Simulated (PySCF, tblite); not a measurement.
# C₁₀H₈, a small molecule taken as a stand-in for a surface group (graphene edge): NMR shifts, core binding energies and electronic excitations

Aim: the NMR shifts, core binding energies and electronic excitations of `c1ccc2ccccc2c1`.

Programs: tblite 0.8.0 and PySCF 2.14.0. All values are calculated, for the isolated system unless a continuum is named. Atoms count from 0, parts from 1.

## 1. The system as given

18 atoms, charge 0, multiplicity 1; geometry: distance geometry start.

## 2. Geometry optimisation with GFN2-xTB

The job: settings as JSON, then the geometry in Å.

```
{"job": {"kind": "relax", "xc": "GFN2-xTB", "basis": "xTB"}, "charge": 0, "multiplicity": 1}
C     -2.234584     1.015674    -0.084196
C     -2.509603    -0.328913    -0.254404
C     -1.405216    -1.191163    -0.278559
C     -0.134200    -0.682597    -0.106398
C      0.100574     0.675989     0.108366
C     -0.978349     1.541779     0.133038
C      1.381436     1.175921     0.274478
C      2.503846     0.323801     0.240618
C      2.253306    -1.007893     0.072780
C      0.973163    -1.540767    -0.125958
H     -3.063289     1.751025    -0.040269
H     -3.506133    -0.725779    -0.391027
H     -1.488890    -2.258006    -0.421569
H     -0.776296     2.575645     0.254163
H      1.527735     2.223211     0.399488
H      3.461396     0.752697     0.395560
H      3.065161    -1.726956     0.041726
H      0.849617    -2.594775    -0.242003
```

Method: GFN2-xTB geometry optimisation, gas phase.

Started as:

```
$ OMP_NUM_THREADS=1 python cluster_run.py task.json out
```

The driver reads the jobs from task.json and runs them one after another.

Output:

```text
step      E/eV     max force
  0    -692.84137    2.825
  1    -693.04029    1.628
  2    -693.10165    0.456
  3    -693.12321    0.363
  4    -693.16541    0.448
  5    -693.17659    0.256
  6    -693.18331    0.204
  7    -693.18775    0.224
  8    -693.19110    0.151
  9    -693.19224    0.071
 10    -693.19260    0.050
 11    -693.19280    0.041
 12    -693.19298    0.035
 13    -693.19309    0.023
 14    -693.19316    0.017
 15    -693.19320    0.022
 16    -693.19324    0.014
 17    -693.19327    0.012
 18    -693.19328    0.009
 19    -693.19330    0.010
 20    -693.19331    0.009
 21    -693.19333    0.009
 22    -693.19333    0.007
```

Relaxation path:

```csv
step,energy from step 0 (eV),largest force (eV/Å)
0,0.0000,2.8251
1,-0.1989,1.6281
2,-0.2603,0.4555
3,-0.2818,0.3635
4,-0.3240,0.4480
5,-0.3352,0.2565
6,-0.3419,0.2048
7,-0.3464,0.2239
8,-0.3497,0.1507
9,-0.3509,0.0716
10,-0.3512,0.0499
11,-0.3514,0.0412
12,-0.3516,0.0340
13,-0.3517,0.0236
14,-0.3518,0.0169
15,-0.3518,0.0224
16,-0.3519,0.0140
17,-0.3519,0.0118
18,-0.3519,0.0092
19,-0.3519,0.0105
20,-0.3519,0.0092
21,-0.3520,0.0090
22,-0.3520,0.0073
```

Close pairs (by a distance rule), those that changed most:

```csv
bond,before (Å),after (Å),change (Å)
C6–C7,1.410,1.366,-0.043
C7–C8,1.365,1.404,+0.039
C1–C2,1.401,1.367,-0.035
C8–C9,1.401,1.366,-0.034
C2–C3,1.380,1.411,+0.031
C0–H10,1.109,1.080,-0.028
C4–C5,1.384,1.410,+0.027
C4–C6,1.385,1.411,+0.026
```

## 3. Geometry optimisation at PBE0-D3(BJ)/def2-SVP

The job: settings as JSON, then the geometry in Å.

```
{"job": {"xc": "PBE0", "basis": "def2-SVP", "d3": "d3bj", "grid": 2, "kind": "geom", "shake": 0.01}, "charge": 0, "multiplicity": 1}
C     -2.261067     1.029190    -0.057613
C     -2.486520    -0.325987    -0.256835
C     -1.435793    -1.179522    -0.279917
C     -0.067570    -0.694248    -0.100313
C      0.097981     0.688629     0.086718
C     -1.024053     1.556190     0.107376
C      1.424772     1.175426     0.270087
C      2.496132     0.327620     0.247851
C      2.279641    -1.049182     0.082595
C      1.017729    -1.554907    -0.097493
H     -3.143947     1.714047    -0.041815
H     -3.479141    -0.695823    -0.383244
H     -1.593026    -2.227306    -0.429254
H     -0.878516     2.612947     0.265441
H      1.559280     2.227380     0.416823
H      3.484178     0.712607     0.392633
H      3.137284    -1.705372     0.051221
H      0.853864    -2.606048    -0.248345
```

Output:

```text
step   0  E = -385.17087820  max force = 0.057866
step   1  E = -385.17811476  max force = 0.011247
step   2  E = -385.17821489  max force = 0.005814
step   3  E = -385.17831081  max force = 0.003852
step   4  E = -385.17838352  max force = 0.002110
step   5  E = -385.17839112  max force = 0.001141
step   6  E = -385.17840371  max force = 0.000470
step   7  E = -385.17840305  max force = 0.000529
step   8  E = -385.17840522  max force = 0.000111
optimisation converged
```

Run time: 3.5 min. Hardware: 1 thread of Arm Neoverse V1, shared host; peak memory 0.86 GiB.

Along the way:

```csv
step,energy from step 0 (eV),largest force component (eV/Å)
0,0.0000,2.9756
1,-0.1969,0.5783
2,-0.1996,0.2990
3,-0.2023,0.1981
4,-0.2042,0.1085
5,-0.2044,0.0587
6,-0.2048,0.0242
7,-0.2048,0.0272
8,-0.2048,0.0057
```

Distances of close pairs at the start and the end, largest changes first:

```csv
bond,before (Å),after (Å),change (Å)
C2–C3,1.463,1.419,-0.044
C3–C9,1.385,1.419,+0.034
C0–C1,1.388,1.414,+0.026
C1–H11,1.067,1.093,+0.026
C0–H10,1.117,1.093,-0.025
C3–C4,1.405,1.430,+0.025
C2–H12,1.070,1.093,+0.023
C6–H14,1.071,1.093,+0.023
```

The end geometry stands in the next job.

```csv
at the end point,value
point group (found at 0.08 Å tolerance),D2h
"rotational constants (GHz, main isotopes)","3.125, 1.233, 0.884"
dipole moment (D),0.00
```

## 4. Nuclear shieldings: PBE0/pcSseg-1

The job: settings as JSON, then the geometry in Å.

```
{"job": {"kind": "nmr", "xc": "PBE0", "basis": "pcSseg-1"}, "charge": 0, "multiplicity": 1}
C     -2.299746     1.078644    -0.073317
C     -2.496087    -0.308464    -0.267923
C     -1.420542    -1.165086    -0.286258
C     -0.099539    -0.677690    -0.111375
C      0.099015     0.724655     0.085337
C     -1.031667     1.581818     0.099045
C      1.420194     1.211790     0.260216
C      2.495916     0.355415     0.241892
C      2.299506    -1.031736     0.047312
C      1.031328    -1.534623    -0.125043
H     -3.161522     1.750091    -0.060535
H     -3.508034    -0.697305    -0.403895
H     -1.569163    -2.237709    -0.436465
H     -0.876638     2.653493     0.249645
H      1.568778     2.284429     0.410396
H      3.507870     0.744258     0.377816
H      3.161273    -1.703242     0.034498
H      0.876251    -2.606288    -0.275648
```

Method: GIAO PBE0/pcSseg-1 NMR shielding, non-relativistic, gas phase.

Output:

```text
coarse grid: 15824 points
cycle   1  E = -385.2799198210  dE =  1.792e+00  |g| = 3.584e-01  |ddm| = 4.418e+00
cycle   2  E = -385.2878944456  dE = -7.975e-03  |g| = 3.392e-01  |ddm| = 1.119e+00
cycle   3  E = -385.3191618676  dE = -3.127e-02  |g| = 2.744e-02  |ddm| = 4.482e-01
cycle   4  E = -385.3192187324  dE = -5.686e-05  |g| = 2.226e-02  |ddm| = 6.187e-02
cycle   5  E = -385.3193318775  dE = -1.131e-04  |g| = 4.818e-03  |ddm| = 2.471e-02
cycle   6  E = -385.3193368344  dE = -4.957e-06  |g| = 2.076e-03  |ddm| = 6.011e-03
final grid: 155056 points
cycle   7  E = -385.3793397525  dE = -3.760e-05  |g| = 8.102e-03  |ddm| = 6.869e-02
cycle   8  E = -385.3793340115  dE =  5.741e-06  |g| = 9.519e-03  |ddm| = 2.060e-02
cycle   9  E = -385.3793569381  dE = -2.293e-05  |g| = 1.824e-03  |ddm| = 1.056e-02
cycle  10  E = -385.3793578264  dE = -8.883e-07  |g| = 2.834e-04  |ddm| = 2.158e-03
cycle  11  E = -385.3793578444  dE = -1.803e-08  |g| = 1.072e-04  |ddm| = 4.383e-04
cycle  12  E = -385.3793578471  dE = -2.671e-09  |g| = 1.965e-05  |ddm| = 1.092e-04
cycle  13  E = -385.3793578472  dE = -8.845e-11  |g| = 1.749e-06  |ddm| = 1.966e-05
converged SCF energy = -385.3793578472

GIAO shielding tensors (ppm)
atom      isotropic    diamagn.    paramagn.     s11        s22        s33       span
  0 C       53.109     253.838    -200.729    -56.059     41.057    174.331    230.390
  1 C       53.109     253.830    -200.722    -56.052     41.047    174.330    230.382
  2 C       50.702     249.452    -198.750    -51.115     42.969    160.251    211.366
  3 C       47.500     254.732    -207.232    -25.229    -24.279    192.009    217.238
  4 C       47.496     254.684    -207.188    -25.232    -24.284    192.004    217.237
  5 C       50.691     249.402    -198.711    -51.130     42.956    160.246    211.375
  6 C       50.700     249.415    -198.714    -51.099     42.955    160.245    211.344
  7 C       53.106     253.841    -200.735    -56.063     41.057    174.324    230.387
  8 C       53.105     253.841    -200.736    -56.067     41.060    174.323    230.391
  9 C       50.696     249.465    -198.770    -51.107     42.956    160.238    211.345
 10 H       23.610      29.142      -5.532     19.377     24.664     26.789      7.412
 11 H       23.610      29.177      -5.567     19.376     24.665     26.789      7.412
 12 H       23.307      31.545      -8.238     18.437     23.817     27.668      9.231
 13 H       23.307      31.497      -8.190     18.437     23.816     27.668      9.231
 14 H       23.308      31.503      -8.195     18.435     23.820     27.670      9.235
 15 H       23.609      29.154      -5.545     19.378     24.664     26.787      7.409
 16 H       23.609      29.192      -5.582     19.378     24.663     26.787      7.409
 17 H       23.308      31.551      -8.243     18.435     23.819     27.671      9.235
```

Wall time 37 s (1 thread of Arm Neoverse V1, shared host); peak memory 0.99 GiB.

Shifts follow as δ = σ(reference) − σ, with reference shieldings (ppm) from runs at the same level and on the same kind of geometry: ¹H TMS 31.27, ¹³C TMS 184.4. The references are single molecules in the gas phase. Atoms listed in one row are averaged.

```csv
atoms,environment,σ (ppm),δ (ppm)
"C3, C4",carbon bonded to 3 C,47.5,136.9
"C2, C5, C6, C9","carbon bonded to 2 C, H",50.7,133.7
"C0, C1, C7, C8","carbon bonded to 2 C, H",53.1,131.3
"H12, H13, H14, H17",hydrogen on a carbon bonded to 2 C,23.31,7.96
"H10, H11, H15, H16",hydrogen on a carbon bonded to 2 C,23.61,7.66
```

The run also stored atomic charges by several schemes (e):

```csv
atoms,Mulliken,IAO,Hirshfeld,ESP fit
"C0, C1, C7, C8",-0.07,-0.15,-0.05,-0.13
"C2, C5, C6, C9",-0.04,-0.15,-0.05,-0.31
"C3, C4",-0.12,0.00,0.00,0.23
```

Mayer bond orders: C0–C1 1.30, C1–C2 1.55, C2–C3 1.27, C3–C4 1.26, C4–C5 1.27, C4–C6 1.27, C6–C7 1.55, C7–C8 1.30, C8–C9 1.55, C5–C0 1.55, C9–C3 1.27.

Ring of atoms C0, C1, C2, C3, C4, C5: NICS(0) -9.0, NICS(1) -11.8, NICS(1)zz -29.4 ppm (means of both faces).

Ring of atoms C3, C4, C6, C7, C8, C9: NICS(0) -9.0, NICS(1) -11.8, NICS(1)zz -29.4 ppm (means of both faces).

(Continued in part 2 of 2.)
